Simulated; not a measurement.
# Zn3CdF4: from a guess to a relaxed structure

Aim: relax a trial structure of Zn3CdF4 and see where it ends.

Program: an electronic-structure code. Level of theory: DFT PBE, scalar-relativistic, plane waves, PAW. These are calculated values, not measurements.

## Step 1: The system as given

It takes space group Pm-3m (No. 221, cubic). Conventional cell: a = 4.541 Å, b = 4.541 Å, c = 4.541 Å, α = 90.00°, β = 90.00°, γ = 90.00°. Zn (site symmetry 4/mmm) has 6 F at 2.27 Å as nearest neighbours. Around Cd (site symmetry m-3m) lie 6 F at 2.27 Å. Around F (site symmetry m-3m) lie 6 Zn at 2.27 Å. Around F (site symmetry 4/mmm) lie 4 Zn at 2.27 Å and 2 Cd at 2.27 Å.

Coordinates:

```
Zn Cd F
1.0
     4.54073    0.00000    0.00000
     0.00000    4.54073    0.00000
     0.00000    0.00000    4.54073
Zn Cd F
3 1 4
Direct
  0.50000 0.50000 0.00000
  0.50000 0.00000 0.50000
  0.00000 0.50000 0.50000
  0.00000 0.00000 0.00000
  0.50000 0.50000 0.50000
  0.00000 0.00000 0.50000
  0.00000 0.50000 0.00000
  0.50000 0.00000 0.00000
```

A structure generator made this guess: ordered mixture on the cation sites of rock salt (Pm-3m, No. 221). Lengths come from tabulated atomic sizes and are only a guess.

## Step 2: A first look at the guess

Input file input.yaml:

```yaml
crystal:
  lattice:
    - [4.54072774, 0.0, 0.0]
    - [0.0, 4.54072774, 0.0]
    - [0.0, 0.0, 4.54072774]
  atoms:
    - { symbol: Zn, position: [0.5, 0.5, 0.0] }
    - { symbol: Zn, position: [0.5, 0.0, 0.5] }
    - { symbol: Zn, position: [0.0, 0.5, 0.5] }
    - { symbol: Cd, position: [0.0, 0.0, 0.0] }
    - { symbol: F, position: [0.5, 0.5, 0.5] }
    - { symbol: F, position: [0.0, 0.0, 0.5] }
    - { symbol: F, position: [0.0, 0.5, 0.0] }
    - { symbol: F, position: [0.5, 0.0, 0.0] }
basis:
  ecutwfc: 420
kpoints:
  mp_grid: { grid: [4, 4, 4] }
hamiltonian:
  xc: pbe
scf:
  occupations: { method: gaussian, width: 0.1 }
  lower_state_search: "off"
output:
  forces: true
  stress: true
  eigenvalues: true
```

Started as:

```
$ dft run input.yaml --threads 1 --pin off --max-ram 2048MiB --backend cpu --events-out ev --progress --plain --runs-dir out
```

The log of the run, cut to the lines that bear on the results:

```text
Warning: RAYON_NUM_THREADS=1 ignored (pool sized by the plan → 1); use --threads N
[...]
Pseudopotentials: kind: paw
Pseudopotential: Zn, paw, valence charge 12, recommended cutoff 420 eV (normal), Zn.paw
Pseudopotential: Cd, paw, valence charge 20, recommended cutoff 420 eV (normal), Cd.paw
Pseudopotential: F, paw, valence charge 7, recommended cutoff 420 eV (normal), F.paw
Functional definition: PBE
[...]
Crystal: 8 atoms, lattice volume = 93.622 Å³
Basis set: ecut = 420 eV, 1839 PW (Γ), exchange–correlation on 64×64×64 points (8 copies of the dense FFT grid, shifted against one another)
Bands: 51, of which v1, the nominal top of the filled ones, is band 42 counted from 1 (41 counted from 0)
Symmetry: 48 space group operations
[...]
Entropy (-TS):   -0.018911 eV (-2.364 meV/atom)
Fermi energy:    12.644983 eV
[...]
--- Forces (eV/Å), atoms counted from 1 ---
  atom   1  Zn     0.00000000     0.00000000     0.00000000
  atom   2  Zn     0.00000000    -0.00000000    -0.00000000
  atom   3  Zn     0.00000000    -0.00000000    -0.00000000
  atom   4  Cd     0.00000000     0.00000000    -0.00000000
  atom   5  F      0.00000000     0.00000000    -0.00000000
  atom   6  F      0.00000000     0.00000000     0.00000000
  atom   7  F      0.00000000     0.00000000     0.00000000
  atom   8  F      0.00000000    -0.00000000    -0.00000000
[...]
--- Stress (GPa, compression-positive) ---
       28.508270       0.000000       0.000000
        0.000000      28.508270       0.000000
        0.000000       0.000000      28.508270
  P = ⅓ Tr σ = 28.5083 GPa (285.083 kbar)
--- Band table (eV; the first three rows and the last of 10) ---
[...]
```

It took 2.7 s on 1 thread of Arm Neoverse V2, shared host; peak memory 0.36 GiB.

The probe gives pressure 28.5 GPa, largest force 0.00 eV/Å, gap on this mesh none (metal). A cheap, loose relaxation comes first.

## Step 3: Spin check on a coarse mesh

input.yaml: that of step 2 with these lines changed.

```diff
@@ -10,6 +10,6 @@
     - { symbol: Cd, position: [0.0, 0.0, 0.0] }
-    - { symbol: F, position: [0.5, 0.5, 0.5] }
-    - { symbol: F, position: [0.0, 0.0, 0.5] }
-    - { symbol: F, position: [0.0, 0.5, 0.0] }
-    - { symbol: F, position: [0.5, 0.0, 0.0] }
+    - { symbol: F, position: [0.5, 0.5, 0.5], spin: 1.0 }
+    - { symbol: F, position: [0.0, 0.0, 0.5], spin: 1.0 }
+    - { symbol: F, position: [0.0, 0.5, 0.0], spin: 1.0 }
+    - { symbol: F, position: [0.5, 0.0, 0.0], spin: 1.0 }
 basis:
@@ -27 +27,4 @@
   eigenvalues: true
+  populations: true
+magnetization:
+  spin_polarized: true
```

Started as:

```
$ dft run input.yaml --threads 1 --pin off --max-ram 2048MiB --backend cpu --events-out ev --progress --plain --runs-dir out
```

The log of the run, cut to the lines that bear on the results:

```text
[...]
SCF converged after 18 iterations
Magnetization: -0.0000 μB (42.0000 up, 42.0000 down)
Absolute magnetization: 0.0000 μB (∫|ρ↑−ρ↓|, with the PAW one-centre terms)
Spin contamination: 0.0000 ħ² per cell (⟨S²⟩ above its minimum at these occupations)
[...]
Free energy (F): -21440.617786 eV
[...]
E sigma→0 (E₀):  -21440.608331 eV
Entropy (-TS):   -0.018910 eV (-2.364 meV/atom)
Fermi energy:    12.644964 eV
[...]
  P = ⅓ Tr σ = 28.5081 GPa (285.081 kbar)
--- Band table (eV; the first three rows and the last of 20) ---
[...]
--- Löwdin populations: 8 sites ---
  site symbol       q [e]    m [muB]
     0     Zn     11.2010    -0.0000
     1     Zn     11.2010    -0.0000
     2     Zn     11.2010    -0.0000
     3     Cd     18.8604    -0.0000
     4      F      7.7316    -0.0000
     5      F      7.7153    -0.0000
     6      F      7.7153    -0.0000
     7      F      7.7153    -0.0000
  spilling = 0.007845 (of n_electrons = 84.000000)
```

It took 11 s on 1 thread of Arm Neoverse V2, shared host; peak memory 0.4 GiB.

By site:

```tsv
atom	Löwdin electrons
Zn1	11.20
Zn2	11.20
Zn3	11.20
Cd4	18.86
F5	7.73
F6	7.72
F7	7.72
F8	7.72
```

The Löwdin counts miss 0.66 of the 84 electrons, which the atomic orbitals do not span, so they are no charges.

The same cell is solved with trial moments on F. The largest site moment that stays is 0.00 μB and the cell's total 0.00 μB. The workflow keeps spin only above 0.25 μB on a site, so the next run goes without spin.

(Part 1 of 3 ends here.)
